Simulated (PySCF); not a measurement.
**cyclopropylboronic acid (C3H7BO2): electronic excitations at several levels of theory**

How much do the electronic excitations of cyclopropylboronic acid (C3H7BO2) (`OB(O)C1CC1`) depend on the level of theory, and what does each level cost?

The runs use PySCF 2.14.0, with density-fitted response routines of our own; the level of theory stands in each step. All values are computed, except where a source is named. Atoms are numbered from 0 throughout.

## 1. Starting geometry

13 atoms, charge 0, multiplicity 1; geometry from: GFN2-xTB. The atoms were then displaced at random by about 0.01 Å, so the start is not that level's minimum.

Bonds of the start (Å): O0–B1 1.37, B1–O2 1.35, B1–C3 1.54, C3–C4 1.55, C4–C5 1.49, C5–C3 1.53, O0–H6 0.97, O2–H7 0.99, C3–H8 1.10, C4–H9 1.06, C4–H10 1.09, C5–H11 1.08, C5–H12 1.07.

## 2. Geometry optimisation at PBE0-D3(BJ)/def2-SVP

Job settings and geometry (Å):

```
{"job": {"xc": "PBE0", "basis": "def2-SVP", "d3": "d3bj", "grid": 1, "shake": 0.01, "kind": "geom"}, "charge": 0, "multiplicity": 1}
O      2.266130     0.939960    -0.318460
B      1.152710     0.136640    -0.390980
O      1.246900    -0.980420    -1.144950
C     -0.160410     0.441060     0.356690
C     -1.515810     0.050790    -0.283520
C     -1.029110    -0.693760     0.906980
H      2.160160     1.750510     0.210000
H      2.138320    -1.072700    -1.559470
H     -0.228520     1.353600     0.973860
H     -1.475700    -0.431990    -1.224280
H     -2.355120     0.730490    -0.142960
H     -1.510800    -0.552800     1.866540
H     -0.682960    -1.688270     0.740230
```

Run with:

```bash
OMP_NUM_THREADS=1 python probes_run.py task.json out
```

The driver reads the jobs from task.json and runs them one after another.

What it wrote:

```text
step   0  E = -293.37521521  max force = 0.031157
step   1  E = -293.37742491  max force = 0.007239
step   2  E = -293.37865236  max force = 0.001818
step   3  E = -293.37885329  max force = 0.001399
step   4  E = -293.37885995  max force = 0.000814
step   5  E = -293.37887516  max force = 0.000268
step   6  E = -293.37888354  max force = 0.000293
optimisation converged
```

Run time: 28 s. Hardware: 1 thread of Arm Neoverse V2, shared host; peak memory 0.52 GiB.

Relaxation path:

| step | energy from step 0 (eV) | largest force component (eV/Å) |
| --- | --- | --- |
| 0 | 0.0000 | 1.6022 |
| 1 | -0.0601 | 0.3722 |
| 2 | -0.0935 | 0.0935 |
| 3 | -0.0990 | 0.0719 |
| 4 | -0.0992 | 0.0419 |
| 5 | -0.0996 | 0.0138 |
| 6 | -0.0998 | 0.0151 |

Close pairs (by a distance rule), those that changed most:

| bond | before (Å) | after (Å) | change (Å) |
| --- | --- | --- | --- |
| C4–H9 | 1.058 | 1.093 | +0.035 |
| C3–C4 | 1.549 | 1.517 | -0.032 |
| C5–H12 | 1.066 | 1.093 | +0.027 |
| O2–H7 | 0.987 | 0.963 | -0.024 |
| B1–C3 | 1.541 | 1.560 | +0.019 |
| C3–C5 | 1.531 | 1.516 | -0.016 |
| O0–H6 | 0.973 | 0.961 | -0.013 |
| B1–O2 | 1.351 | 1.362 | +0.011 |

The end geometry stands in the next job.

| at the end point | value |
| --- | --- |
| rotational constants (GHz, main isotopes) | 6.847, 2.497, 2.133 |
| dipole moment (D) | 1.37 |

## 3. Excited states and response: HF/def2-SVPD

Job settings and geometry (Å):

```
{"job": {"kind": "uv", "xc": "HF", "basis": "def2-SVPD", "ip": true}, "charge": 0, "multiplicity": 1}
O      2.132183     1.112737    -0.548212
B      1.098203     0.218497    -0.483186
O      1.185748    -0.908529    -1.243516
C     -0.166707     0.428858     0.405717
C     -1.512617    -0.024050    -0.127580
C     -0.873530    -0.784277     0.976234
H      1.996029     1.877799     0.016601
H      2.001330    -0.923762    -1.755586
H     -0.199447     1.322977     1.039479
H     -1.529066    -0.477081    -1.122551
H     -2.381811     0.597658     0.104178
H     -1.296522    -0.695950     1.980613
H     -0.446374    -1.763695     0.745086
```

Level: TDDFT HF/def2-SVPD, vertical, gas phase, core orbitals frozen in the response.

What it wrote:

```text
final grid: 104856 points
cycle   1  E = -291.8730130042  dE =  1.300e+00  |g| = 6.624e-01  |ddm| = 5.048e+00
cycle   2  E = -291.9609420688  dE = -8.793e-02  |g| = 3.339e-01  |ddm| = 1.336e+00
cycle   3  E = -291.9817993082  dE = -2.086e-02  |g| = 6.959e-02  |ddm| = 4.351e-01
cycle   4  E = -291.9832185269  dE = -1.419e-03  |g| = 8.873e-03  |ddm| = 1.737e-01
cycle   5  E = -291.9832505497  dE = -3.202e-05  |g| = 2.367e-03  |ddm| = 3.131e-02
cycle   6  E = -291.9832529542  dE = -2.404e-06  |g| = 8.750e-04  |ddm| = 9.636e-03
cycle   7  E = -291.9832532966  dE = -3.424e-07  |g| = 2.419e-04  |ddm| = 3.287e-03
cycle   8  E = -291.9832533301  dE = -3.353e-08  |g| = 8.178e-05  |ddm| = 1.487e-03
cycle   9  E = -291.9832533329  dE = -2.827e-09  |g| = 2.268e-05  |ddm| = 4.297e-04
cycle  10  E = -291.9832533332  dE = -2.680e-10  |g| = 5.929e-06  |ddm| = 1.200e-04
converged SCF energy = -291.9832533332

Static polarisability (au): isotropic 51.159, principal 46.177 49.918 57.383

Singlet excitations
state   eV       nm        f      main configurations
  1   8.9103    139.1   0.00017   H->L 0.56, H->L+3 0.14, H->L+4 0.10
  2   9.1228    135.9   0.00494   H-1->L 0.55, H-1->L+3 0.21
  3   9.4091    131.8   0.00232   H-1->L+2 0.39, H-1->L+10 0.13, H-1->L+3 0.12
  4   9.5645    129.6   0.22359   H->L+2 0.47, H-1->L+3 0.11
  5   9.5689    129.6   0.00789   H-1->L+3 0.26, H-1->L 0.14, H->L+2 0.13
  6   9.5921    129.3   0.05275   H->L+3 0.42, H->L 0.17, H->L+4 0.15
  7   9.7029    127.8   0.00673   H-3->L 0.28, H->L+1 0.25, H-4->L 0.11
  8   9.7937    126.6   0.00133   H-1->L+1 0.40, H-1->L+4 0.37
  9   9.9437    124.7   0.02966   H->L+1 0.21, H-3->L 0.19, H->L+4 0.14
 10  10.3316    120.0   0.06302   H-1->L+2 0.21, H-1->L+10 0.15

Triplet excitations (Tamm-Dancoff, eV): 8.3077 8.4724 8.6786 8.9485
Vertical ionisation energy (delta-SCF) = 9.6793 eV
```

It took 15 s on 1 thread of Arm Neoverse V2, shared host; peak memory 0.75 GiB.

The orbitals next to the gap, with their largest atomic shares:

| orbital | eV | atoms |
| --- | --- | --- |
| HOMO−3 | -13.54 | O2 37 %, O0 22 %, C4 9 % |
| HOMO−2 | -13.20 | C3 32 %, H8 14 %, B1 13 % |
| HOMO−1 | -11.43 | C5 32 %, C4 28 %, C3 18 % |
| HOMO | -11.37 | C3 39 %, C4 22 %, C5 18 % |
| LUMO | 1.73 | B1 60 %, O0 12 %, O2 9 % |
| LUMO+1 | 2.86 | O0 32 %, O2 26 %, H6 11 % |
| LUMO+2 | 3.22 | C4 27 %, H10 21 %, O2 13 % |

With each of the 10 states as a Gaussian band of 0.4 eV half-width at 1/e, the curve within the window shown has maxima at 130 nm (ε 12,000) L/(mol cm). Beyond the last state computed it falls off for lack of states. The curve at chosen wavelengths:

```csv
nm,ε (L/mol/cm)
117,1528
118,2105
120,3177
121,3648
122,4168
123,4864
125,7158
126,8700
127,10267
129,12374
130,12476
131,11855
132,10626
134,7221
135,5505
136,4002
137,2785
139,1206
140,758
141,466
143,168
144,99
145,58
146,34
148,11
149,6
```

Further results of this job:

| property | computed |
| --- | --- |
| dipole moment (D) | 1.44 |
| polarisability (Å³) | 7.58 |
| HOMO–LUMO gap (eV) | 13.09 |
| −ε(HOMO) (eV) | 11.37 |

## 4. Ultraviolet spectrum: LDA/def2-SVPD

The job, as its differences from that of step 3:

```diff
@@ -1,2 +1,2 @@
-{"job": {"kind": "uv", "xc": "HF", "basis": "def2-SVPD", "ip": true}, "charge": 0, "multiplicity": 1}
+{"job": {"kind": "uv", "xc": "LDA", "basis": "def2-SVPD", "ip": true}, "charge": 0, "multiplicity": 1}
 O      2.132183     1.112737    -0.548212
```

Level: TDDFT LDA/def2-SVPD, vertical, gas phase, core orbitals frozen in the response.

What it wrote:

```text
coarse grid: 10856 points
cycle   1  E = -291.0072658548  dE =  6.887e-01  |g| = 9.973e-01  |ddm| = 6.477e+00
cycle   2  E = -290.3960264345  dE =  6.112e-01  |g| = 2.002e+00  |ddm| = 2.903e+00
cycle   3  E = -291.2091648394  dE = -8.131e-01  |g| = 1.523e-01  |ddm| = 1.998e+00
cycle   4  E = -291.2125633401  dE = -3.399e-03  |g| = 9.715e-02  |ddm| = 2.808e-01
cycle   5  E = -291.2147729185  dE = -2.210e-03  |g| = 1.492e-02  |ddm| = 1.389e-01
cycle   6  E = -291.2148025825  dE = -2.966e-05  |g| = 9.557e-03  |ddm| = 3.515e-02
cycle   7  E = -291.2148199432  dE = -1.736e-05  |g| = 1.630e-03  |ddm| = 1.120e-02
cycle   8  E = -291.2148204475  dE = -5.044e-07  |g| = 5.138e-04  |ddm| = 2.624e-03
final grid: 104856 points
cycle   9  E = -291.2874923439  dE = -6.853e-05  |g| = 6.863e-03  |ddm| = 2.061e-01
cycle  10  E = -291.2874715837  dE =  2.076e-05  |g| = 1.235e-02  |ddm| = 1.876e-02
cycle  11  E = -291.2875019221  dE = -3.034e-05  |g| = 9.281e-04  |ddm| = 1.213e-02
cycle  12  E = -291.2875020605  dE = -1.384e-07  |g| = 4.893e-04  |ddm| = 1.561e-03
cycle  13  E = -291.2875021160  dE = -5.551e-08  |g| = 7.133e-05  |ddm| = 7.540e-04
cycle  14  E = -291.2875021167  dE = -6.314e-10  |g| = 4.825e-05  |ddm| = 1.518e-04
cycle  15  E = -291.2875021171  dE = -4.384e-10  |g| = 5.138e-06  |ddm| = 5.027e-05
converged SCF energy = -291.2875021171

Static polarisability (au): isotropic 58.955, principal 51.466 57.412 67.986

Singlet excitations
state   eV       nm        f      main configurations
  1   6.5471    189.4   0.01519   H->L 1.00
  2   6.6481    186.5   0.00004   H-1->L 1.00
  3   7.2332    171.4   0.00049   H-2->L 0.99
  4   7.2925    170.0   0.00016   H->L+1 0.94
  5   7.3453    168.8   0.00436   H->L+2 0.97
  6   7.4518    166.4   0.00783   H-1->L+2 0.98
  7   7.5361    164.5   0.03523   H-3->L 0.93
  8   7.5983    163.2   0.03675   H->L+3 0.52, H-1->L+1 0.39
  9   7.7423    160.1   0.10824   H->L+3 0.35, H-1->L+1 0.31, H-1->L+3 0.29
 10   7.7714    159.5   0.05912   H-1->L+3 0.70, H-1->L+1 0.15, H->L+3 0.12

Triplet excitations (Tamm-Dancoff, eV): 6.4871 6.5959 6.8587 6.9605
Vertical ionisation energy (delta-SCF) = 10.3139 eV
```

Run time: 61 s. Hardware: 1 thread of Arm Neoverse V2, shared host; peak memory 0.54 GiB.

This run: HOMO -7.10 eV, LUMO -0.58 eV; lowest singlet 6.55 eV.

## 5. TDDFT and polarisability: PBE/def2-SVPD

The job, as its differences from that of step 4:

```diff
@@ -1,2 +1,2 @@
-{"job": {"kind": "uv", "xc": "LDA", "basis": "def2-SVPD", "ip": true}, "charge": 0, "multiplicity": 1}
+{"job": {"kind": "uv", "xc": "PBE", "basis": "def2-SVPD", "ip": true}, "charge": 0, "multiplicity": 1}
 O      2.132183     1.112737    -0.548212
```

With the program's defaults for keys left out, this is: TDDFT PBE/def2-SVPD, vertical, gas phase, core orbitals frozen in the response.

What it wrote:

```text
coarse grid: 10856 points
cycle   1  E = -293.0963722425  dE =  7.015e-01  |g| = 9.887e-01  |ddm| = 6.167e+00
cycle   2  E = -292.5098669045  dE =  5.865e-01  |g| = 1.957e+00  |ddm| = 2.821e+00
cycle   3  E = -293.2936503711  dE = -7.838e-01  |g| = 1.468e-01  |ddm| = 1.919e+00
cycle   4  E = -293.2967278509  dE = -3.077e-03  |g| = 9.589e-02  |ddm| = 2.819e-01
cycle   5  E = -293.2989447347  dE = -2.217e-03  |g| = 1.317e-02  |ddm| = 1.388e-01
cycle   6  E = -293.2989697133  dE = -2.498e-05  |g| = 8.229e-03  |ddm| = 3.259e-02
cycle   7  E = -293.2989825804  dE = -1.287e-05  |g| = 1.423e-03  |ddm| = 8.560e-03
cycle   8  E = -293.2989829706  dE = -3.902e-07  |g| = 4.042e-04  |ddm| = 2.399e-03
final grid: 104856 points
cycle   9  E = -293.3690863596  dE = -5.274e-05  |g| = 1.365e-02  |ddm| = 2.247e-01
cycle  10  E = -293.3689809530  dE =  1.054e-04  |g| = 2.532e-02  |ddm| = 4.512e-02
cycle  11  E = -293.3691311121  dE = -1.502e-04  |g| = 1.968e-03  |ddm| = 2.765e-02
cycle  12  E = -293.3691318749  dE = -7.629e-07  |g| = 4.759e-04  |ddm| = 2.466e-03
cycle  13  E = -293.3691319208  dE = -4.587e-08  |g| = 1.146e-04  |ddm| = 1.089e-03
cycle  14  E = -293.3691319230  dE = -2.221e-09  |g| = 5.801e-05  |ddm| = 1.901e-04
cycle  15  E = -293.3691319237  dE = -6.281e-10  |g| = 1.453e-05  |ddm| = 8.065e-05
converged SCF energy = -293.3691319237

Static polarisability (au): isotropic 58.434, principal 50.947 56.964 67.392

Singlet excitations
state   eV       nm        f      main configurations
  1   6.4174    193.2   0.01466   H->L 1.00
  2   6.5214    190.1   0.00011   H-1->L 1.00
  3   7.0791    175.1   0.00051   H-2->L 1.00
  4   7.2154    171.8   0.00206   H->L+2 0.97
  5   7.3091    169.6   0.00352   H-1->L+2 0.56, H->L+1 0.41
  6   7.3393    168.9   0.00326   H->L+1 0.53, H-1->L+2 0.43
  7   7.5048    165.2   0.03084   H-3->L 0.89
  8   7.5288    164.7   0.00204   H->L+3 0.76, H-1->L+1 0.13, H-3->L 0.10
  9   7.6523    162.0   0.01078   H-1->L+3 0.94
 10   7.7245    160.5   0.17987   H-1->L+1 0.67, H->L+3 0.16

Triplet excitations (Tamm-Dancoff, eV): 6.3513 6.4645 6.8496 6.9286
Vertical ionisation energy (delta-SCF) = 10.1044 eV
```

Run time: 89 s. Hardware: 1 thread of Arm Neoverse V2, shared host; peak memory 0.66 GiB.

This run: HOMO -6.94 eV, LUMO -0.54 eV; lowest singlet 6.42 eV.

## 6. Ultraviolet spectrum: B3LYP/def2-SVPD

The job, as its differences from that of step 5:

```diff
@@ -1,2 +1,2 @@
-{"job": {"kind": "uv", "xc": "PBE", "basis": "def2-SVPD", "ip": true}, "charge": 0, "multiplicity": 1}
+{"job": {"kind": "uv", "xc": "B3LYP", "basis": "def2-SVPD", "ip": true}, "charge": 0, "multiplicity": 1}
 O      2.132183     1.112737    -0.548212
```

Level: TDDFT B3LYP/def2-SVPD, vertical, gas phase, core orbitals frozen in the response.

What it wrote:

```text
coarse grid: 10856 points
cycle   1  E = -293.5087321701  dE =  8.005e-01  |g| = 9.103e-01  |ddm| = 6.183e+00
cycle   2  E = -293.2727279477  dE =  2.360e-01  |g| = 1.437e+00  |ddm| = 2.305e+00
cycle   3  E = -293.6710997629  dE = -3.984e-01  |g| = 8.549e-02  |ddm| = 1.348e+00
cycle   4  E = -293.6722202640  dE = -1.121e-03  |g| = 4.962e-02  |ddm| = 1.587e-01
cycle   5  E = -293.6728299633  dE = -6.097e-04  |g| = 5.057e-03  |ddm| = 7.225e-02
cycle   6  E = -293.6728349000  dE = -4.937e-06  |g| = 1.762e-03  |ddm| = 1.290e-02
final grid: 104856 points
cycle   7  E = -293.7350632193  dE = -5.191e-05  |g| = 5.753e-03  |ddm| = 1.683e-01
cycle   8  E = -293.7350557527  dE =  7.467e-06  |g| = 8.332e-03  |ddm| = 1.849e-02
cycle   9  E = -293.7350708979  dE = -1.515e-05  |g| = 8.077e-04  |ddm| = 8.578e-03
cycle  10  E = -293.7350710145  dE = -1.167e-07  |g| = 2.663e-04  |ddm| = 9.966e-04
cycle  11  E = -293.7350710291  dE = -1.456e-08  |g| = 3.852e-05  |ddm| = 4.871e-04
cycle  12  E = -293.7350710294  dE = -3.242e-10  |g| = 1.094e-05  |ddm| = 1.239e-04
converged SCF energy = -293.7350710294

Static polarisability (au): isotropic 56.334, principal 49.607 54.956 64.439

Singlet excitations
state   eV       nm        f      main configurations
  1   7.0767    175.2   0.01573   H->L 0.98
  2   7.1059    174.5   0.00024   H-1->L 0.98
  3   7.7433    160.1   0.00003   H-2->L 0.90
  4   7.8330    158.3   0.00002   H->L+2 0.95
  5   7.8952    157.0   0.00318   H->L+1 0.93
  6   7.9446    156.1   0.00995   H-1->L+1 0.86
  7   7.9855    155.3   0.00296   H->L+3 0.83, H-1->L+2 0.13
  8   8.0473    154.1   0.00997   H-1->L+3 0.88
  9   8.1311    152.5   0.19262   H-1->L+2 0.69, H-3->L 0.12
 10   8.2855    149.6   0.03668   H-3->L 0.84

Triplet excitations (Tamm-Dancoff, eV): 7.0026 7.0312 7.3136 7.3549
Vertical ionisation energy (delta-SCF) = 10.4172 eV
```

Run time: 1.7 min. Hardware: 1 thread of Arm Neoverse V2, shared host; peak memory 0.83 GiB.

In short: HOMO -8.06 eV, LUMO -0.18 eV; lowest singlet 7.08 eV.

## 7. TDDFT and polarisability: PBE0/def2-SVPD

The job, as its differences from that of step 6:

```diff
@@ -1,2 +1,2 @@
-{"job": {"kind": "uv", "xc": "B3LYP", "basis": "def2-SVPD", "ip": true}, "charge": 0, "multiplicity": 1}
+{"job": {"kind": "uv", "xc": "PBE0", "basis": "def2-SVPD", "ip": true}, "charge": 0, "multiplicity": 1}
 O      2.132183     1.112737    -0.548212
```

Level: TDDFT PBE0/def2-SVPD, vertical, gas phase, core orbitals frozen in the response.

What it wrote:

```text
coarse grid: 10856 points
cycle   1  E = -293.2097090722  dE =  8.095e-01  |g| = 8.165e-01  |ddm| = 5.578e+00
cycle   2  E = -293.0807485080  dE =  1.290e-01  |g| = 1.168e+00  |ddm| = 1.972e+00
cycle   3  E = -293.3413703547  dE = -2.606e-01  |g| = 6.862e-02  |ddm| = 1.104e+00
cycle   4  E = -293.3421227779  dE = -7.524e-04  |g| = 3.702e-02  |ddm| = 1.253e-01
cycle   5  E = -293.3424590867  dE = -3.363e-04  |g| = 4.417e-03  |ddm| = 5.601e-02
cycle   6  E = -293.3424629936  dE = -3.907e-06  |g| = 1.388e-03  |ddm| = 1.013e-02
final grid: 104856 points
cycle   7  E = -293.3945534902  dE = -4.026e-05  |g| = 8.327e-03  |ddm| = 1.512e-01
cycle   8  E = -293.3945399365  dE =  1.355e-05  |g| = 1.162e-02  |ddm| = 2.602e-02
cycle   9  E = -293.3945696593  dE = -2.972e-05  |g| = 6.622e-04  |ddm| = 1.209e-02
cycle  10  E = -293.3945697426  dE = -8.328e-08  |g| = 2.401e-04  |ddm| = 9.900e-04
cycle  11  E = -293.3945697547  dE = -1.204e-08  |g| = 4.156e-05  |ddm| = 5.312e-04
cycle  12  E = -293.3945697549  dE = -2.561e-10  |g| = 2.478e-05  |ddm| = 1.160e-04
converged SCF energy = -293.3945697549

Static polarisability (au): isotropic 55.665, principal 49.059 54.265 63.672

Singlet excitations
state   eV       nm        f      main configurations
  1   7.4004    167.5   0.01707   H->L 0.97
  2   7.4415    166.6   0.00021   H-1->L 0.97
  3   8.0211    154.6   0.00031   H->L+2 0.94
  4   8.0368    154.3   0.00004   H-2->L 0.88
  5   8.2190    150.9   0.01657   H->L+1 0.85, H-1->L+2 0.10
  6   8.2503    150.3   0.01823   H->L+3 0.67, H-1->L+2 0.23
  7   8.2817    149.7   0.00737   H-1->L+1 0.70, H-1->L+3 0.15
  8   8.3416    148.6   0.06400   H-1->L+3 0.46, H-1->L+2 0.22, H-1->L+1 0.12
  9   8.3672    148.2   0.14577   H-1->L+2 0.37, H-1->L+3 0.34, H->L+3 0.11
 10   8.5831    144.5   0.03402   H-3->L 0.86

Triplet excitations (Tamm-Dancoff, eV): 7.3117 7.3510 7.3963 7.4587
Vertical ionisation energy (delta-SCF) = 10.4319 eV
```

Run time: 87 s. Hardware: 1 thread of Arm Neoverse V2, shared host; peak memory 0.83 GiB.

This run: HOMO -8.29 eV, LUMO 0.12 eV; lowest singlet 7.40 eV.

## 8. TDDFT and polarisability: BHandHLYP/def2-SVPD

The job, as its differences from that of step 7:

```diff
@@ -1,2 +1,2 @@
-{"job": {"kind": "uv", "xc": "PBE0", "basis": "def2-SVPD", "ip": true}, "charge": 0, "multiplicity": 1}
+{"job": {"kind": "uv", "xc": "BHandHLYP", "basis": "def2-SVPD", "ip": true}, "charge": 0, "multiplicity": 1}
 O      2.132183     1.112737    -0.548212
```

Method: TDDFT BHandHLYP/def2-SVPD, vertical, gas phase, core orbitals frozen in the response.

What it wrote:

```text
coarse grid: 10856 points
cycle   1  E = -293.4091997519  dE =  9.626e-01  |g| = 7.547e-01  |ddm| = 5.497e+00
cycle   2  E = -293.4039418783  dE =  5.258e-03  |g| = 8.100e-01  |ddm| = 1.708e+00
cycle   3  E = -293.5233102339  dE = -1.194e-01  |g| = 4.875e-02  |ddm| = 7.973e-01
cycle   4  E = -293.5237400763  dE = -4.298e-04  |g| = 2.309e-02  |ddm| = 9.260e-02
cycle   5  E = -293.5238687874  dE = -1.287e-04  |g| = 4.509e-03  |ddm| = 4.010e-02
cycle   6  E = -293.5238740527  dE = -5.265e-06  |g| = 4.752e-04  |ddm| = 7.622e-03
final grid: 104856 points
cycle   7  E = -293.5650001996  dE = -2.382e-05  |g| = 2.907e-03  |ddm| = 9.459e-02
cycle   8  E = -293.5650007561  dE = -5.565e-07  |g| = 2.631e-03  |ddm| = 1.180e-02
cycle   9  E = -293.5650023981  dE = -1.642e-06  |g| = 1.363e-04  |ddm| = 3.240e-03
cycle  10  E = -293.5650024042  dE = -6.117e-09  |g| = 7.541e-05  |ddm| = 6.541e-04
cycle  11  E = -293.5650024054  dE = -1.197e-09  |g| = 2.153e-05  |ddm| = 1.435e-04
cycle  12  E = -293.5650024055  dE = -1.107e-10  |g| = 5.247e-06  |ddm| = 4.295e-05
converged SCF energy = -293.5650024055

Static polarisability (au): isotropic 53.764, principal 47.831 52.461 61.001

Singlet excitations
state   eV       nm        f      main configurations
  1   7.9502    156.0   0.00003   H->L 0.44, H-1->L 0.43
  2   8.0133    154.7   0.01616   H-1->L 0.45, H->L 0.43
  3   8.5174    145.6   0.00063   H-1->L+3 0.30, H->L+3 0.30, H->L+2 0.13
  4   8.6102    144.0   0.00136   H-2->L 0.63, H-1->L+1 0.11, H->L+1 0.10
  5   8.6619    143.1   0.00009   H-1->L+2 0.46, H->L+2 0.19, H->L+3 0.15
  6   8.6847    142.8   0.00801   H->L+2 0.42, H-1->L+2 0.27
  7   8.7586    141.6   0.20596   H-1->L+3 0.49, H->L+3 0.27
  8   8.8106    140.7   0.02504   H->L+1 0.43, H-1->L+1 0.28, H->L+4 0.10
  9   8.8767    139.7   0.02281   H-1->L+1 0.35, H->L+1 0.21, H-2->L 0.19
 10   9.2984    133.3   0.03957   H-3->L 0.80

Triplet excitations (Tamm-Dancoff, eV): 7.8251 7.8408 7.8809 7.9135
Vertical ionisation energy (delta-SCF) = 10.4980 eV
```

Wall time 43 s (1 thread of Arm Neoverse V2, shared host); peak memory 0.83 GiB.

Key values: HOMO -9.53 eV, LUMO 0.52 eV; lowest singlet 7.95 eV.

## 9. TDDFT and polarisability: CAM-B3LYP/def2-SVPD

The job, as its differences from that of step 8:

```diff
@@ -1,2 +1,2 @@
-{"job": {"kind": "uv", "xc": "BHandHLYP", "basis": "def2-SVPD", "ip": true}, "charge": 0, "multiplicity": 1}
+{"job": {"kind": "uv", "xc": "CAM-B3LYP", "basis": "def2-SVPD", "ip": true}, "charge": 0, "multiplicity": 1}
 O      2.132183     1.112737    -0.548212
```

Level: TDDFT CAM-B3LYP/def2-SVPD, vertical, gas phase, core orbitals frozen in the response.

What it wrote:

```text
coarse grid: 10856 points
cycle   1  E = -293.3983231135  dE =  9.657e-01  |g| = 8.233e-01  |ddm| = 5.934e+00
cycle   2  E = -293.3513235107  dE =  4.700e-02  |g| = 1.006e+00  |ddm| = 1.856e+00
cycle   3  E = -293.5317477629  dE = -1.804e-01  |g| = 5.157e-02  |ddm| = 9.109e-01
cycle   4  E = -293.5322149373  dE = -4.672e-04  |g| = 2.776e-02  |ddm| = 1.085e-01
cycle   5  E = -293.5324010503  dE = -1.861e-04  |g| = 5.084e-03  |ddm| = 4.602e-02
cycle   6  E = -293.5324078501  dE = -6.800e-06  |g| = 6.431e-04  |ddm| = 9.479e-03
final grid: 104856 points
cycle   7  E = -293.5962000952  dE = -4.041e-05  |g| = 3.570e-03  |ddm| = 9.577e-02
cycle   8  E = -293.5962006207  dE = -5.255e-07  |g| = 3.449e-03  |ddm| = 1.377e-02
cycle   9  E = -293.5962033490  dE = -2.728e-06  |g| = 2.013e-04  |ddm| = 4.201e-03
cycle  10  E = -293.5962033553  dE = -6.342e-09  |g| = 1.756e-04  |ddm| = 7.211e-04
cycle  11  E = -293.5962033613  dE = -6.009e-09  |g| = 2.753e-05  |ddm| = 2.059e-04
cycle  12  E = -293.5962033615  dE = -2.000e-10  |g| = 8.140e-06  |ddm| = 7.493e-05
converged SCF energy = -293.5962033615

Static polarisability (au): isotropic 55.358, principal 49.002 54.086 62.986

Singlet excitations
state   eV       nm        f      main configurations
  1   7.7202    160.6   0.00034   H-1->L 0.80
  2   7.7444    160.1   0.01824   H->L 0.81
  3   8.1312    152.5   0.00005   H-2->L 0.81
  4   8.2505    150.3   0.00043   H->L+3 0.47, H->L+2 0.28, H->L+5 0.15
  5   8.4074    147.5   0.00137   H->L+2 0.42, H->L+3 0.29, H-1->L+2 0.09
  6   8.4597    146.6   0.02317   H-1->L+2 0.63, H-1->L+4 0.09
  7   8.5069    145.7   0.20158   H-1->L+3 0.72
  8   8.5690    144.7   0.01229   H->L+1 0.71, H->L+4 0.16
  9   8.6245    143.8   0.02167   H-1->L+1 0.70, H-1->L+4 0.08
 10   8.9381    138.7   0.03797   H-3->L 0.69

Triplet excitations (Tamm-Dancoff, eV): 7.5906 7.6147 7.6393 7.6569
Vertical ionisation energy (delta-SCF) = 10.6148 eV
```

Run time: 2.3 min. Hardware: 1 thread of Arm Neoverse V2, shared host; peak memory 0.93 GiB.

Key values: HOMO -9.71 eV, LUMO 0.65 eV; lowest singlet 7.72 eV.

(Part 1 of 2 ends here.)
